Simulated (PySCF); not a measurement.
# C5H9FO: runs on many settings, part 2 of 2

PySCF 2.14.0. Atoms count from 0. Earlier steps stand in the parts before.

## 5. Indirect couplings: B3LYP/STO-3G

Job settings and geometry (Å):

```
{"job": {"kind": "j", "xc": "B3LYP", "basis": "STO-3G", "scf": {"level_shift": 2.0, "max_cycle": 95}}, "charge": 0, "multiplicity": 1}
C      2.689944     0.602107     0.002184
O      1.353606     1.065896    -0.102645
C      0.410098     0.312618     0.498614
F      0.815337    -0.223887     1.685147
C     -0.821953     0.112232     0.047920
C     -1.844036    -0.658824     0.826462
C     -1.257680     0.677729    -1.269618
H      3.295878     1.324861    -0.539080
H      2.797651    -0.386905    -0.453338
H      3.014896     0.557456     1.044710
H     -2.157638    -1.535193     0.259772
H     -2.724829    -0.041727     1.000759
H     -1.449406    -0.984621     1.784152
H     -2.050234     1.409625    -1.119206
H     -0.426800     1.160918    -1.774152
H     -1.652433    -0.115858    -1.903091
```

With the program's defaults for keys left out, this is: B3LYP/STO-3G indirect spin-spin coupling, non-relativistic, gas phase.

The program printed:

```text
final grid: 127200 points
cycle   1  E = -365.8098972945  dE =  1.192e+00  |g| = 9.181e-01  |ddm| = 4.904e+00
cycle   2  E = -366.0250607037  dE = -2.152e-01  |g| = 4.695e-01  |ddm| = 6.413e-01
cycle   3  E = -366.0760166452  dE = -5.096e-02  |g| = 3.258e-01  |ddm| = 2.771e-01
cycle   4  E = -366.0998625800  dE = -2.385e-02  |g| = 2.311e-01  |ddm| = 1.876e-01
cycle   5  E = -366.1117270786  dE = -1.186e-02  |g| = 1.675e-01  |ddm| = 1.321e-01
cycle   6  E = -366.1176152481  dE = -5.888e-03  |g| = 1.250e-01  |ddm| = 9.068e-02
cycle   7  E = -366.1208871663  dE = -3.272e-03  |g| = 9.347e-02  |ddm| = 6.709e-02
cycle   8  E = -366.1226931355  dE = -1.806e-03  |g| = 7.072e-02  |ddm| = 4.934e-02
cycle   9  E = -366.1237048782  dE = -1.012e-03  |g| = 5.448e-02  |ddm| = 3.665e-02
cycle  10  E = -366.1242969364  dE = -5.921e-04  |g| = 4.226e-02  |ddm| = 2.763e-02
cycle  11  E = -366.1246515204  dE = -3.546e-04  |g| = 3.294e-02  |ddm| = 2.121e-02
cycle  12  E = -366.1248646393  dE = -2.131e-04  |g| = 2.595e-02  |ddm| = 1.634e-02
cycle  13  E = -366.1249987035  dE = -1.341e-04  |g| = 2.043e-02  |ddm| = 1.290e-02
cycle  14  E = -366.1250805527  dE = -8.185e-05  |g| = 1.628e-02  |ddm| = 1.004e-02
cycle  15  E = -366.1251334818  dE = -5.293e-05  |g| = 1.293e-02  |ddm| = 8.039e-03
cycle  16  E = -366.1251666917  dE = -3.321e-05  |g| = 1.040e-02  |ddm| = 6.352e-03
cycle  17  E = -366.1251880864  dE = -2.139e-05  |g| = 8.470e-03  |ddm| = 5.129e-03
cycle  18  E = -366.1252024079  dE = -1.432e-05  |g| = 6.884e-03  |ddm| = 4.162e-03
cycle  19  E = -366.1252119021  dE = -9.494e-06  |g| = 5.619e-03  |ddm| = 3.396e-03
cycle  20  E = -366.1252181752  dE = -6.273e-06  |g| = 4.627e-03  |ddm| = 2.748e-03
cycle  21  E = -366.1252224105  dE = -4.235e-06  |g| = 3.842e-03  |ddm| = 2.259e-03
cycle  22  E = -366.1252252926  dE = -2.882e-06  |g| = 3.214e-03  |ddm| = 1.858e-03
cycle  23  E = -366.1252272962  dE = -2.004e-06  |g| = 2.698e-03  |ddm| = 1.544e-03
cycle  24  E = -366.1252286841  dE = -1.388e-06  |g| = 2.284e-03  |ddm| = 1.280e-03
cycle  25  E = -366.1252296467  dE = -9.626e-07  |g| = 1.952e-03  |ddm| = 1.059e-03
cycle  26  E = -366.1252303398  dE = -6.931e-07  |g| = 1.673e-03  |ddm| = 8.939e-04
cycle  27  E = -366.1252308406  dE = -5.008e-07  |g| = 1.433e-03  |ddm| = 7.507e-04
cycle  28  E = -366.1252311963  dE = -3.557e-07  |g| = 1.239e-03  |ddm| = 6.288e-04
cycle  29  E = -366.1252314549  dE = -2.586e-07  |g| = 1.075e-03  |ddm| = 5.299e-04
cycle  30  E = -366.1252316452  dE = -1.903e-07  |g| = 9.345e-04  |ddm| = 4.498e-04
cycle  31  E = -366.1252317850  dE = -1.398e-07  |g| = 8.152e-04  |ddm| = 3.810e-04
cycle  32  E = -366.1252318886  dE = -1.037e-07  |g| = 7.141e-04  |ddm| = 3.259e-04
cycle  33  E = -366.1252319655  dE = -7.685e-08  |g| = 6.278e-04  |ddm| = 2.778e-04
cycle  34  E = -366.1252320231  dE = -5.762e-08  |g| = 5.538e-04  |ddm| = 2.380e-04
cycle  35  E = -366.1252320670  dE = -4.389e-08  |g| = 4.884e-04  |ddm| = 2.053e-04
cycle  36  E = -366.1252321007  dE = -3.367e-08  |g| = 4.301e-04  |ddm| = 1.775e-04
cycle  37  E = -366.1252321264  dE = -2.571e-08  |g| = 3.788e-04  |ddm| = 1.536e-04
cycle  38  E = -366.1252321462  dE = -1.985e-08  |g| = 3.324e-04  |ddm| = 1.331e-04
cycle  39  E = -366.1252321615  dE = -1.532e-08  |g| = 2.906e-04  |ddm| = 1.158e-04
cycle  40  E = -366.1252321733  dE = -1.178e-08  |g| = 2.533e-04  |ddm| = 1.007e-04
cycle  41  E = -366.1252321823  dE = -8.986e-09  |g| = 2.207e-04  |ddm| = 8.782e-05
cycle  42  E = -366.1252321891  dE = -6.772e-09  |g| = 1.929e-04  |ddm| = 7.610e-05
cycle  43  E = -366.1252321941  dE = -5.023e-09  |g| = 1.701e-04  |ddm| = 6.565e-05
cycle  44  E = -366.1252321979  dE = -3.827e-09  |g| = 1.506e-04  |ddm| = 5.708e-05
cycle  45  E = -366.1252322009  dE = -2.979e-09  |g| = 1.329e-04  |ddm| = 4.994e-05
cycle  46  E = -366.1252322032  dE = -2.297e-09  |g| = 1.175e-04  |ddm| = 4.374e-05
cycle  47  E = -366.1252322050  dE = -1.791e-09  |g| = 1.037e-04  |ddm| = 3.855e-05
cycle  48  E = -366.1252322064  dE = -1.383e-09  |g| = 9.161e-05  |ddm| = 3.373e-05
cycle  49  E = -366.1252322075  dE = -1.078e-09  |g| = 8.065e-05  |ddm| = 2.948e-05
cycle  50  E = -366.1252322083  dE = -8.380e-10  |g| = 7.087e-05  |ddm| = 2.577e-05
cycle  51  E = -366.1252322089  dE = -6.456e-10  |g| = 6.225e-05  |ddm| = 2.258e-05
cycle  52  E = -366.1252322094  dE = -5.023e-10  |g| = 5.465e-05  |ddm| = 1.979e-05
cycle  53  E = -366.1252322098  dE = -3.793e-10  |g| = 4.812e-05  |ddm| = 1.733e-05
cycle  54  E = -366.1252322101  dE = -2.942e-10  |g| = 4.241e-05  |ddm| = 1.517e-05
cycle  55  E = -366.1252322103  dE = -2.271e-10  |g| = 3.745e-05  |ddm| = 1.329e-05
cycle  56  E = -366.1252322105  dE = -1.741e-10  |g| = 3.305e-05  |ddm| = 1.167e-05
cycle  57  E = -366.1252322107  dE = -1.348e-10  |g| = 2.924e-05  |ddm| = 1.027e-05
level shift removed, Fock matrix diagonalised once more
converged SCF energy = -366.1252322107

Indirect spin-spin couplings (Hz)
  i      j    bonds     total        FC       PSO       DSO        SD
  0 C    1 O    1     17.308    16.769     0.694    -0.156         -
  0 C    2 C    2     -2.531    -2.412    -0.116    -0.003         -
  0 C    3 F    3      0.340     0.667    -0.545     0.100     0.118
  0 C    4 C    3      1.717     1.792     0.007    -0.083         -
  0 C    6 C    4     -0.246    -0.187    -0.005    -0.054         -
  0 C    7 H    1    112.684   112.096    -0.265     0.853         -
  0 C    8 H    1    108.815   108.215    -0.301     0.900         -
  0 C    9 H    1    109.417   108.789    -0.299     0.927         -
  0 C   10 H    5      0.686     0.882     0.022    -0.217         -
  0 C   12 H    5     -0.170     0.034     0.017    -0.221         -
  0 C   13 H    5      0.331     0.594     0.031    -0.294         -
  0 C   15 H    5      0.179     0.380     0.017    -0.218         -
  1 O    2 C    1     25.083    22.414     2.901    -0.232         -
  1 O    3 F    2     11.773     3.431     9.139    -0.035    -0.762
  1 O    4 C    2     -5.103    -5.635     0.535    -0.004         -
  1 O    5 C    3     -0.071    -0.140     0.029     0.040         -
  1 O    6 C    3     -0.010    -0.061     0.068    -0.018         -
  1 O    7 H    2     -9.425    -8.988    -0.452     0.015         -
  1 O    8 H    2     -1.131    -0.845    -0.333     0.047         -
  1 O    9 H    2     -1.184    -0.923    -0.307     0.046         -
  1 O   10 H    4     -1.801    -1.966     0.009     0.155         -
  1 O   11 H    4     -0.506    -0.647    -0.006     0.146         -
  1 O   12 H    4      0.204    -0.020     0.071     0.153         -
  1 O   13 H    4     -1.289    -1.367     0.008     0.070         -
  1 O   15 H    4     -0.718    -0.841     0.016     0.107         -
  2 C    3 F    1   -263.922  -236.431   -25.357     1.560    -3.693
  2 C    4 C    1     66.387    71.473    -5.487     0.401         -
  2 C    5 C    2     -0.928    -0.869    -0.082     0.023         -
  2 C    6 C    2     -1.023    -0.983    -0.069     0.030         -
  2 C    7 H    3      4.996     5.452     0.060    -0.516         -
  2 C    8 H    3     -0.052    -0.087    -0.073     0.107         -
  2 C    9 H    3      0.689     0.856    -0.170     0.003         -
  2 C   10 H    3      5.109     5.309     0.012    -0.211         -
  2 C   11 H    3      4.997     5.201     0.023    -0.227         -
  2 C   12 H    3      2.245     2.270    -0.228     0.203         -
  2 C   13 H    3      5.035     5.211     0.013    -0.189         -
  2 C   14 H    3      2.383     2.321    -0.203     0.265         -
  2 C   15 H    3      5.077     5.272     0.035    -0.230         -
  3 F    4 C    2      4.134     9.179   -13.347     0.022     8.280
  3 F    5 C    3     -1.947    -0.832    -1.100     0.085    -0.100
  3 F    6 C    3     -3.077    -3.016    -0.269    -0.302     0.511
  3 F    7 H    4     -0.787     0.449     0.346    -1.491    -0.091
  3 F    8 H    4      0.315    -0.236     0.750     0.073    -0.272
  3 F   10 H    4      2.340     3.608    -0.135    -0.708    -0.425
  3 F   11 H    4      1.961     3.092    -0.028    -0.819    -0.283
  3 F   12 H    4     -0.900    -1.074    -1.418     1.566     0.026
  3 F   13 H    4      3.439     3.838     0.941    -1.130    -0.210
  3 F   14 H    4     -0.939    -0.037     0.294    -1.136    -0.060
  3 F   15 H    4      2.722     3.007     0.914    -1.138    -0.061
  4 C    5 C    1     35.032    35.831    -1.053     0.255         -
  4 C    6 C    1     33.339    34.129    -1.044     0.254         -
  4 C    7 H    4     -0.485    -0.105    -0.032    -0.348         -
  4 C    8 H    4      0.536     0.740    -0.081    -0.123         -
  4 C    9 H    4     -0.325     0.076    -0.058    -0.343         -
  4 C   10 H    2     -7.473    -7.559     0.078     0.009         -
  4 C   11 H    2     -7.640    -7.708     0.064     0.004         -
  4 C   12 H    2     -4.722    -4.606    -0.108    -0.008         -
  4 C   13 H    2     -7.877    -7.973     0.092     0.003         -
  4 C   14 H    2     -4.552    -4.446    -0.107     0.001         -
  4 C   15 H    2     -7.088    -7.163     0.070     0.005         -
  5 C    6 C    2     -0.231    -0.152    -0.071    -0.009         -
  5 C    8 H    5     -0.306    -0.164     0.013    -0.154         -
  5 C    9 H    5     -0.266    -0.058     0.022    -0.230         -
  5 C   10 H    1    105.779   105.059    -0.077     0.797         -
  5 C   11 H    1    105.389   104.673    -0.079     0.795         -
  5 C   12 H    1    104.510   103.757    -0.098     0.851         -
  5 C   13 H    3      1.137     1.186    -0.016    -0.033         -
  5 C   14 H    3      3.869     4.241     0.062    -0.434         -
  5 C   15 H    3      1.214     1.231    -0.022     0.005         -
  6 C    8 H    5     -0.259    -0.165    -0.002    -0.092         -
  6 C    9 H    5     -0.263    -0.009     0.036    -0.290         -
  6 C   10 H    3      1.163     1.209    -0.019    -0.027         -
  6 C   11 H    3      1.249     1.269    -0.021     0.000         -
  6 C   12 H    3      3.993     4.365     0.063    -0.435         -
  6 C   13 H    1    105.373   104.654    -0.081     0.800         -
  6 C   14 H    1    105.572   104.831    -0.109     0.850         -
  6 C   15 H    1    104.985   104.267    -0.082     0.800         -
  7 H    8 H    2    -11.845    -9.997     0.534    -2.382         -
  7 H    9 H    2    -11.794   -10.007     0.529    -2.316         -
  7 H   10 H    6     -0.915    -0.104     0.160    -0.971         -
  7 H   11 H    6     -0.943    -0.093     0.173    -1.022         -
  7 H   12 H    6     -0.943    -0.017     0.169    -1.095         -
  7 H   13 H    6     -0.844    -0.121     0.122    -0.845         -
  7 H   15 H    6     -0.776    -0.087     0.118    -0.808         -
  8 H    9 H    2     -9.361    -7.736     0.487    -2.112         -
  8 H   11 H    6     -0.230     0.564     0.185    -0.979         -
  8 H   12 H    6     -0.443     0.022     0.063    -0.527         -
  8 H   13 H    6     -0.404     0.428     0.186    -1.018         -
  8 H   15 H    6      0.171     0.421     0.012    -0.263         -
  9 H   10 H    6     -0.705     0.057     0.138    -0.900         -
  9 H   11 H    6     -0.629     0.180     0.153    -0.962         -
  9 H   12 H    6     -0.551     0.005     0.046    -0.602         -
  9 H   13 H    6     -0.847     0.085     0.188    -1.120         -
  9 H   14 H    6     -0.897    -0.001     0.171    -1.067         -
  9 H   15 H    6     -0.761     0.173     0.193    -1.126         -
 10 H   11 H    2    -15.146   -13.408     0.583    -2.322         -
 10 H   12 H    2    -13.382   -11.681     0.573    -2.274         -
 10 H   13 H    4     -2.309    -1.724     0.160    -0.745         -
 10 H   14 H    4     -1.594    -0.470     0.303    -1.428         -
 10 H   15 H    4     -0.746    -1.609    -0.276     1.139         -
 11 H   12 H    2    -13.268   -11.557     0.573    -2.285         -
 11 H   13 H    4     -0.923    -1.749    -0.266     1.092         -
 11 H   14 H    4     -1.672    -0.490     0.327    -1.509         -
 11 H   15 H    4     -1.744    -1.409     0.080    -0.415         -
 12 H   13 H    4     -1.631    -0.500     0.310    -1.441         -
 12 H   14 H    4     -0.215     1.150     0.379    -1.744         -
 12 H   15 H    4     -1.652    -0.475     0.325    -1.502         -
 13 H   14 H    2    -13.313   -11.604     0.563    -2.272         -
 13 H   15 H    2    -15.048   -13.313     0.583    -2.319         -
 14 H   15 H    2    -13.150   -11.390     0.563    -2.324         -
```

Wall time 14 s (1 thread of Arm Neoverse V1, shared host); peak memory 0.67 GiB.

A normal end doesn't make this result sound: the basis STO-3G is minimal. Its HOMO lies at -3.22 eV, against -6.05 eV in step 3 (PBE0/6-31G), a different level, so the two don't compare directly.

## 6. Ultraviolet spectrum: PBE0/def2-SVPD

Same as in step 5 but for these lines:

```diff
@@ -1,2 +1,2 @@
-{"job": {"kind": "j", "xc": "B3LYP", "basis": "STO-3G", "scf": {"level_shift": 2.0, "max_cycle": 95}}, "charge": 0, "multiplicity": 1}
+{"job": {"kind": "uv", "xc": "PBE0", "basis": "def2-SVPD", "nstates": 12, "ntriplets": 2, "tda": true}, "charge": 0, "multiplicity": 1}
 C      2.689944     0.602107     0.002184
```

With the program's defaults for keys left out, this is: TDA PBE0/def2-SVPD, vertical, gas phase, core orbitals frozen in the response.

The program printed:

```text
coarse grid: 13184 points
cycle   1  E = -370.1797233078  dE =  7.967e-01  |g| = 6.470e-01  |ddm| = 6.303e+00
cycle   2  E = -370.1113943961  dE =  6.833e-02  |g| = 8.830e-01  |ddm| = 2.622e+00
cycle   3  E = -370.2626353216  dE = -1.512e-01  |g| = 8.179e-02  |ddm| = 1.544e+00
cycle   4  E = -370.2639208727  dE = -1.286e-03  |g| = 4.204e-02  |ddm| = 2.214e-01
cycle   5  E = -370.2642844687  dE = -3.636e-04  |g| = 1.230e-02  |ddm| = 6.865e-02
cycle   6  E = -370.2643152498  dE = -3.078e-05  |g| = 3.671e-03  |ddm| = 2.297e-02
cycle   7  E = -370.2643182918  dE = -3.042e-06  |g| = 7.882e-04  |ddm| = 7.662e-03
final grid: 127200 points
cycle   8  E = -370.3225631308  dE = -3.774e-05  |g| = 1.031e-02  |ddm| = 1.664e-01
cycle   9  E = -370.3225438977  dE =  1.923e-05  |g| = 1.447e-02  |ddm| = 3.852e-02
cycle  10  E = -370.3225849451  dE = -4.105e-05  |g| = 1.887e-03  |ddm| = 2.283e-02
cycle  11  E = -370.3225857748  dE = -8.297e-07  |g| = 2.431e-04  |ddm| = 2.834e-03
cycle  12  E = -370.3225857829  dE = -8.069e-09  |g| = 1.528e-04  |ddm| = 6.680e-04
cycle  13  E = -370.3225857882  dE = -5.325e-09  |g| = 2.515e-05  |ddm| = 2.764e-04
cycle  14  E = -370.3225857883  dE = -1.240e-10  |g| = 1.143e-05  |ddm| = 6.887e-05
converged SCF energy = -370.3225857883

Static polarisability (au): isotropic 69.202, principal 52.637 64.688 90.282

Singlet excitations
state   eV       nm        f      main configurations
  1   5.7691    214.9   0.00578   H->L 0.94
  2   6.4945    190.9   0.04060   H->L+1 0.58, H->L+2 0.38
  3   6.8016    182.3   0.00309   H->L+3 0.96
  4   7.0800    175.1   0.06081   H->L+4 0.87
  5   7.4034    167.5   0.47742   H->L+2 0.43, H->L+1 0.22, H->L+4 0.10
  6   7.6227    162.7   0.07294   H->L+5 0.84
  7   7.7756    159.5   0.02382   H->L+7 0.55, H->L+6 0.36
  8   7.9233    156.5   0.04345   H->L+6 0.56, H->L+7 0.36
  9   8.3049    149.3   0.02216   H->L+8 0.66, H->L+9 0.25
 10   8.3892    147.8   0.00825   H->L+9 0.45, H->L+8 0.28, H->L+11 0.10
 11   8.6098    144.0   0.00971   H-1->L 0.79, H->L+10 0.10
 12   8.7124    142.3   0.03336   H->L+10 0.43, H->L+9 0.24, H-1->L 0.12

Triplet excitations (Tamm-Dancoff, eV): 4.3739 5.6336
```

It took 35 s on 1 thread of Arm Neoverse V1, shared host; peak memory 0.93 GiB.

In short: HOMO -6.29 eV, LUMO 0.59 eV; lowest singlet 5.77 eV.

## 7. Comparing the runs: electronic excitations

Excitations and ground-state properties, with basis size and wall time:

| run | lowest singlet (eV) | brightest (eV) | f | gap (eV) | α (Å³) | μ (D) | functions | time |
| --- | --- | --- | --- | --- | --- | --- | --- | --- |
| PBE0/6-31G in cyclohexane | 7.55 | 7.55 | 0.822 | 7.52 | 9.16 | 1.25 | 81 | 9.2 s |
| PBE0/def2-SVPD | 5.77 | 7.40 | 0.477 | 6.88 | 10.25 | 1.03 | 218 | 35 s |

## 8. Outcome

What follows sums up all 2 parts.

| quantity | value |
| --- | --- |
| lowest singlet (PBE0/6-31G) | 7.55 eV (164 nm), f = 0.822 |
| largest coupling of the table (PBE0/6-31G) | 1J(C,F) C2–F3, -301.1 Hz |
| range of the lowest singlet | 5.77 to 7.55 eV |
| property runs in this session | 5, of which 1 failed and 1 gave unsound results |

**Reading.** Single values in the summary come from the first run of each kind that ended normally (PBE0/6-31G; PBE0/6-31G), which need not be the best level. The first singlet state (HOMO→LUMO 0.85) lies at 7.55 eV and is bright. The basis of PBE0/6-31G has no diffuse functions, so Rydberg states are missing and the high states are unreliable. In the run at PBE0/6-31G, the largest coupling of the table is C2–F3, -301.1 Hz, of which the Fermi-contact term gives -299.2 Hz. Couplings across rotatable bonds belong to this one conformer; where others are populated, the observed values are averages. The lowest singlet runs from 5.77 eV (PBE0/def2-SVPD) to 7.55 eV (PBE0/6-31G in cyclohexane), while the orbital gap spans 6.88 to 7.52 eV. The lowest state need not be the same one in every run. The runs solved for a few states only, so the brightest column depends on that window. Couplings from bases without tight functions are rough.
